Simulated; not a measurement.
# MnCrB2: what a guessed cell relaxes into, part 2 of 2

The task: take a trial cell of MnCrB2 to zero force and stress.

DFT PBE, scalar-relativistic, plane waves, PAW.

## 4. Full relaxation

The end of the coarse run is made exact in the group found at a tolerance of 0.06 Å and reduced to its primitive cell.

The input, input.yaml:

```yaml
crystal:
  lattice:
    - [3.4815523175, 0.0, 0.0]
    - [-1.7407761588, 3.0151127516, 0.0]
    - [0.0, 0.0, 4.4638420038]
  atoms:
    - { symbol: Mn, position: [0.3333333333, 0.6666666667, 0.0], spin: 1.19 }
    - { symbol: Cr, position: [0.3333333333, 0.6666666667, 0.5], spin: -1.1 }
    - { symbol: B, position: [0.0, 0.0, 0.5] }
    - { symbol: B, position: [0.0, 0.0, 0.0] }
basis:
  ecutwfc: 420
kpoints:
  mp_grid: { grid: [18, 18, 10] }
hamiltonian:
  xc: pbe
scf:
  occupations: { method: gaussian, width: 0.1 }
output:
  forces: true
  stress: true
  eigenvalues: true
  populations: true
  write_density: true
  write_potential: true
  elf: true
  volumetric_format: npy
magnetization:
  spin_polarized: true
relax:
  adjacent_minimum: "off"
  f_tol: 0.01
  max_steps: 80
  cell: { stress_tol: 0.05 }
```

Command:

```sh
$ dft run input.yaml --threads 1 --pin off --max-ram 2560MiB --backend cpu --events-out ev --progress --plain --runs-dir out
```

Output, cut to the lines that bear on the results:

```text
Warning: RAYON_NUM_THREADS=1 ignored (pool sized by the plan → 1); use --threads N
[...]
Pseudopotentials: kind: paw
Pseudopotential: Mn, paw, valence charge 15, recommended cutoff 420 eV (normal), Mn.paw
Pseudopotential: Cr, paw, valence charge 14, recommended cutoff 420 eV (normal), Cr.paw
Pseudopotential: B, paw, valence charge 3, recommended cutoff 420 eV (normal), B.paw
Functional definition: PBE
[...]
Crystal: 4 atoms, lattice volume = 46.858 Å³
Basis set: ecut = 420 eV, 921 PW (Γ), exchange–correlation on 48×48×60 points (8 copies of the dense FFT grid, shifted against one another)
Bands: 23, of which v1, the nominal top of the filled ones, is band 18 counted from 1 (17 counted from 0)
Symmetry: 12 space group operations
Space group: P-6m2 (ITA 187), of the structure as read, at distance tolerance 3.6e-5 Å
[...]
[... band rows left out ...]
[...]
--- Relaxed structure (3 steps of the walk, 3 accepted, 1 SCFs on fresh bases) ---
  F+E_penalty+E_count = -7583.89457148 eV   max|allowed force component| = 8.789e-17 eV/Å   (the final SCF, on the basis selected at the relaxed cell)
  cell:  # Å, volume = 46.6797 Å³
    - [3.479640026189599, 2.8851661743375586e-11, 0.0]
    - [-1.7398200131197856, 3.013456658690916, 0.0]
    - [0.0, 0.0, 4.451728054056504]
  atoms:
    - { symbol: Mn, position: [0.3333333333333333, 0.6666666666666666, 0.0] }
    - { symbol: Cr, position: [0.3333333333333333, 0.6666666666666666, 0.5000000000000001] }
    - { symbol: B, position: [-6.162975822039155e-33, -3.700743415524895e-17, 0.5000000000000001] }
    - { symbol: B, position: [-6.162975822039155e-33, -3.700743415524895e-17, 0.0] }
--- Löwdin populations: 4 sites ---
  site symbol       q [e]    m [muB]
     0     Mn     14.4114     1.3894
     1     Cr     13.4728    -1.0103
     2      B      3.5345     0.0981
     3      B      3.4910    -0.1484
  spilling = 0.002580 (of n_electrons = 35.000000)
```

Wall time 8.1 min (1 thread of Intel Xeon Platinum 8259CL at 2.50GHz (Skylake/Cascade Lake), shared host); peak memory 0.82 GiB.

Relaxation path:

| step | E - E(step 1) (eV/cell) | largest force component (eV/Å) | pressure (GPa) | volume (Å³) |
| --- | --- | --- | --- | --- |
| 1 | 0.0000 | 0.0000 | -0.34 | 46.86 |
| 2 | -0.0002 | 0.0000 | -0.21 | 46.80 |
| 3 | -0.0004 | 0.0000 | 0.00 | 46.68 |
| 4 | -0.0003 | 0.0000 | 0.00 | 46.68 |

Step 1 is the start. Step 4 repeats the geometry before it on a plane-wave basis chosen anew for that cell, so its energy need not be comparable with the rows above.

|  | before | after | change |
| --- | --- | --- | --- |
| a (Å) | 3.482 | 3.480 | -0.1 % |
| b (Å) | 3.482 | 3.480 | -0.1 % |
| c (Å) | 4.464 | 4.452 | -0.3 % |
| volume (Å³/atom) | 11.71 | 11.67 | -0.4 % |
| shortest distance (Å) | 2.010 | 2.009 | -0.1 % |
| space group (0.01 Å) | P-6m2 | P-6m2 | same |

Forces and stress were held to the start's 12 operations: a distortion of lower symmetry was not tested.

Site by site:

| atom | moment in the atom's sphere (μB) | Löwdin electrons |
| --- | --- | --- |
| Mn1 | 1.15 | 14.41 |
| Cr2 | -0.78 | 13.47 |
| B3 | 0.04 | 3.53 |
| B4 | -0.07 | 3.49 |

Density in a lattice plane of the grid's cell (edges 3.48 and 4.45 Å, at 0.667 of the third edge), which holds Mn and Cr.

Ten even steps from '0' (0.14 e/Å³) to '9' (28.34 e/Å³):
```
000136763100000000
000012321000000000
000000100000000000
000000000000000000
000000000000000000
000000000000000000
000000000000000000
000012321000000000
000124642100000000
000136763100000000
000124642100000000
000012321000000000
000000000000000000
000000000000000000
000000000000000000
000000000000000000
000000100000000000
000012321000000000
000136763100000000
000148984100000000
```
Columns run along the first of these edges and rows up along the second, over one cell in 18 and 20 even steps from the bottom left corner. Atoms in the plane (fractional): Mn at (0.33, 0.00), Cr at (0.33, 0.50).

ELF in the same plane.

Ten even steps from ' ' (0.11) to '@' (0.95):
```
--....==**%%%%%%**==....--++******++
::    ::==**##**==::    ::==++++++==
::..    ::--==--::    ..::----------
::........::::::........::::::::::::
....................................
....    ....::....    ....::::::::::
::      ::==++==::      ::--======--
::    ::++##%%##++::    ::==++**++==
--  ..++%%@@@@@@%%++..  --++**##**++
--..::**%%@@@@@@%%**::..--**######**
--  ..++%%@@@@@@%%++..  --++**##**++
::    ::++##%%##++::    ::==++**++==
::      ::==++==::      ::--======--
....    ....::....    ....::::::::::
....................................
::........::::::........::::::::::::
::..    ::--==--::    ..::----------
::    ::==**##**==::    ::==++++++==
--....==**%%%%%%**==....--++******++
--..::++##@@@@@@##++::..--++******++
```
Columns run along the first of these edges and rows up along the second, over one cell in 18 and 20 even steps from the bottom left corner. Atoms in the plane (fractional): Mn at (0.33, 0.00), Cr at (0.33, 0.50).

Both are smooth fields of the valence electrons: close to the nuclei they are not physical.

Spin density (up less down) in a lattice plane of the grid's cell (edges 3.48 and 4.45 Å, at 0.667 of the third edge), which holds Mn and Cr.

Ten even steps from ' ' (-1.41 e/Å³) to '@' (2.69 e/Å³):
```
------==++##%%##++==----------------
--------==++++++==------------------
------------------------------------
------------------------------------
------------------------------------
------------------------------------
------------------------------------
------::::::::::::::----------------
------::::..  ..::::----------------
------::..      ..::----------------
------::::..  ..::::----------------
------::::::::::::::----------------
------------------------------------
------------------------------------
------------------------------------
------------------------------------
------------------------------------
--------==++++++==------------------
------==++##%%##++==----------------
------==++%%@@%%++==----------------
```
Columns run along the first of these edges and rows up along the second, over one cell in 18 and 20 even steps from the bottom left corner. Atoms in the plane (fractional): Mn at (0.33, 0.00), Cr at (0.33, 0.50).

Outside the cores ELF peaks at 0.83 on the B–Mn line, 0.7 Å from B; 0.82 on the B–Cr line, 0.7 Å from B; 0.78 beside B, off the lines to its neighbours, 0.8 Å from B.

## 5. Changed: ecutwfc 300 eV, ecutrho_ratio 8

The input, input.yaml:

```yaml
crystal:
  lattice:
    - [3.4796400262, 0.0, 0.0]
    - [-1.7398200131, 3.0134566587, 0.0]
    - [0.0, 0.0, 4.4517280541]
  atoms:
    - { symbol: Mn, position: [0.3333333333, 0.6666666667, 0.0], spin: 1.19 }
    - { symbol: Cr, position: [0.3333333333, 0.6666666667, 0.5], spin: -1.1 }
    - { symbol: B, position: [0.0, 0.0, 0.5] }
    - { symbol: B, position: [0.0, 0.0, 0.0] }
basis:
  ecutwfc: "300 eV"
  ecutrho_ratio: 8
kpoints:
  mp_grid: { grid: [18, 18, 10] }
hamiltonian:
  xc: pbe
scf:
  occupations: { method: gaussian, width: 0.1 }
output:
  forces: true
  eigenvalues: true
  stress: true
magnetization:
  spin_polarized: true
```

Command:

```sh
$ dft run input.yaml --threads 1 --pin off --max-ram 2560MiB --backend cpu --events-out ev --progress --plain --runs-dir out
```

Output, cut to the lines that bear on the results:

```text
Warning: basis.ecutwfc = 300 eV is below the records' recommended 420 eV, and the density's cutoff is lower with it unless basis.ecutrho_ratio is high enough to keep the records' density cutoff: compare with a run at a higher cutoff
Warning: RAYON_NUM_THREADS=1 ignored (pool sized by the plan → 1); use --threads N
[...]
Pseudopotentials: kind: paw
Pseudopotential: Mn, paw, valence charge 15, recommended cutoff 420 eV (normal), Mn.paw
Pseudopotential: Cr, paw, valence charge 14, recommended cutoff 420 eV (normal), Cr.paw
Pseudopotential: B, paw, valence charge 3, recommended cutoff 420 eV (normal), B.paw
Functional definition: PBE
[...]
Crystal: 4 atoms, lattice volume = 46.680 Å³
Basis set: ecut = 300 eV, 541 PW (Γ), exchange–correlation on 60×60×72 points (8 copies of the dense FFT grid, shifted against one another)
Bands: 23, of which v1, the nominal top of the filled ones, is band 18 counted from 1 (17 counted from 0)
Symmetry: 12 space group operations
[...]
SCF converged after 16 iterations
Magnetization: 0.3738 μB (17.6869 up, 17.3131 down)
Absolute magnetization: 2.4899 μB (∫|ρ↑−ρ↓|, with the PAW one-centre terms)
Spin contamination: 0.6698 ħ² per cell (⟨S²⟩ above its minimum at these occupations)
Per-site moments (μB) at R_I (Å): [(1.1966975573422522, 0.828700581144473), (-0.7929256249235829, 0.828700581144473), (0.036568359978246034, 0.828700581144473), (-0.071157091596824, 0.828700581144473)]
Free energy (F): -7583.371361 eV
[...]
E sigma→0 (E₀):  -7583.361966 eV
Entropy (-TS):   -0.018791 eV (-4.698 meV/atom)
Fermi energy:    11.372200 eV
[...]
--- Forces (eV/Å), atoms counted from 1 ---
  atom   1  Mn     0.00000000     0.00000000     0.00000000
  atom   2  Cr     0.00000000     0.00000000     0.00000000
  atom   3  B     -0.00000000    -0.00000000     0.00000000
  atom   4  B      0.00000000    -0.00000000     0.00000000
[...]
--- Stress (GPa, compression-positive) ---
        0.330868      -0.000000       0.000000
       -0.000000       0.330868       0.000000
        0.000000       0.000000       0.787883
  P = ⅓ Tr σ = 0.4832 GPa (4.832 kbar)
--- Band table (eV; the first three rows and the last of 444) ---
[... band rows left out ...]
[...]
```

Run time: 98 s. Hardware: 1 thread of Intel Xeon Platinum 8259CL at 2.50GHz (Skylake/Cascade Lake), shared host; peak memory 0.69 GiB.

| run | ending | energy change | pressure (GPa) | gap (eV) | abs. moment (μB) | force (eV/Å) | cycles | time |
| --- | --- | --- | --- | --- | --- | --- | --- | --- |
| step 4 | converged | 0 | 0.0 | 0.00 | 2.43 | 0.00 | - | 8.1 min |
| variant | converged | +130.8 meV/atom | 0.5 | 0.00 | 2.49 | 0.00 | 16 | 98 s |

Changing the cutoff and numerical grids moves the energy by +130.8 meV/atom, and the pressure goes from 0.0 to 0.5 GPa and the absolute moment goes from 2.43 to 2.49 μB. The log warns that the cutoff is under what these potentials recommend, so the shift holds truncation error. The variant is not converged in its settings.

## 6. Results

This closing draws on all 2 parts. Changes of volume or cell count from the first structure of part 1.

```
                              quantity                                                                       value
symmetry at the end (tolerance 0.05 Å)                                                 space group P-6m2 (No. 187)
                     conventional cell  a = 3.480 Å, b = 3.480 Å, c = 4.452 Å, α = 90.00°, β = 90.00°, γ = 120.00°
                                volume                                                               11.67 Å³/atom
              energy over the elements                                                               +1.14 eV/atom
                       gap on the mesh                                                                none (metal)
                          total moment                                                                0.33 μB/cell
```

In words: The space group P-6m2 (No. 187) is kept, and the volume per atom grows by 15.4 % from the first guess. With a positive formation energy it can't be a ground state. No finished test with a distortion of lower symmetry is shown, so the end may be a saddle point. Other magnetic orders were not searched.
